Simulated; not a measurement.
# GaAsO4 (GaAsO4): the cost of one run

Method: DFT PBE, scalar-relativistic, plane waves, PAW.

### 1 Starting point

The structure is trigonal, space group P3_121 (No. 152). The conventional cell has a = 4.993 Å, b = 4.993 Å, c = 11.366 Å, α = 90.00°, β = 90.00°, γ = 120.00°. Ga (site symmetry 2) is surrounded by 4 O at 1.77 to 1.78 Å. As (site symmetry 2) has 4 O at 1.72 to 1.73 Å as nearest neighbours. O (site symmetry 1) is surrounded by 1 As at 1.72 Å and 1 Ga at 1.77 Å. Around O (site symmetry 1) lie 1 As at 1.73 Å and 1 Ga at 1.78 Å.

Structure file:

```cif
data_structure
_symmetry_space_group_name_H-M 'P 1'
_symmetry_Int_Tables_number 1
_cell_length_a 4.9930
_cell_length_b 4.9930
_cell_length_c 11.3660
_cell_angle_alpha 90.000
_cell_angle_beta 90.000
_cell_angle_gamma 120.000
_cell_volume 245.39
loop_
_atom_site_label
_atom_site_type_symbol
_atom_site_fract_x
_atom_site_fract_y
_atom_site_fract_z
_atom_site_occupancy
Ga1 Ga 0.45040 0.00000 0.33333 1
Ga2 Ga 0.00000 0.45040 0.66667 1
Ga3 Ga 0.54960 0.54960 0.00000 1
As1 As 0.44990 0.00000 0.83333 1
As2 As 0.00000 0.44990 0.16667 1
As3 As 0.55010 0.55010 0.50000 1
O1 O 0.39950 0.30850 0.38080 1
O2 O 0.69150 0.09100 0.71413 1
O3 O 0.90900 0.60050 0.04747 1
O4 O 0.30850 0.39950 0.61920 1
O5 O 0.09100 0.69150 0.28587 1
O6 O 0.60050 0.90900 0.95253 1
O7 O 0.39900 0.30350 0.87550 1
O8 O 0.69650 0.09550 0.20883 1
O9 O 0.90450 0.60100 0.54217 1
O10 O 0.30350 0.39900 0.12450 1
O11 O 0.09550 0.69650 0.79117 1
O12 O 0.60100 0.90450 0.45783 1
```

The structure rests on an entry of the Crystallography Open Database; cell or positions may have been set otherwise for this series.

### 2 Cell and atoms relaxed at 0 GPa

The input, input.yaml:

```yaml
crystal:
  lattice:
    - [4.993, 0.0, 0.0]
    - [-2.4965, 4.3240648411, 0.0]
    - [0.0, 0.0, 11.366]
  atoms:
    - { symbol: Ga, position: [0.4504, 0.0, 0.3333333333] }
    - { symbol: Ga, position: [0.0, 0.4504, 0.6666666667] }
    - { symbol: Ga, position: [0.5496, 0.5496, 0.0] }
    - { symbol: As, position: [0.4499, 0.0, 0.8333333333] }
    - { symbol: As, position: [0.0, 0.4499, 0.1666666667] }
    - { symbol: As, position: [0.5501, 0.5501, 0.5] }
    - { symbol: O, position: [0.3995, 0.3085, 0.3808] }
    - { symbol: O, position: [0.6915, 0.091, 0.7141333333] }
    - { symbol: O, position: [0.909, 0.6005, 0.0474666667] }
    - { symbol: O, position: [0.3085, 0.3995, 0.6192] }
    - { symbol: O, position: [0.091, 0.6915, 0.2858666667] }
    - { symbol: O, position: [0.6005, 0.909, 0.9525333333] }
    - { symbol: O, position: [0.399, 0.3035, 0.8755] }
    - { symbol: O, position: [0.6965, 0.0955, 0.2088333333] }
    - { symbol: O, position: [0.9045, 0.601, 0.5421666667] }
    - { symbol: O, position: [0.3035, 0.399, 0.1245] }
    - { symbol: O, position: [0.0955, 0.6965, 0.7911666667] }
    - { symbol: O, position: [0.601, 0.9045, 0.4578333333] }
scf:
  occupations: { method: fixed }
output:
  forces: true
  stress: true
  eigenvalues: true
  write_density: true
  write_potential: true
  elf: true
  volumetric_format: npy
hamiltonian:
  xc: pbe
basis:
  ecutwfc: 560
kpoints:
  mp_grid: { grid: [4, 4, 3] }
relax:
  f_tol: 0.002
  max_steps: 60
  cell: { stress_tol: 0.01, p_target: 0 }
```

Started as:

```
$ dft run input.yaml --threads 8 --pin off --max-ram 24576MiB --backend cpu --events-out ev --progress --plain --runs-dir out
```

Q: Estimate wall time and peak memory on 8 threads of Intel Xeon Platinum 8488C (Sapphire Rapids), shared host.

About 38 s, with a peak of 1.7 GiB.
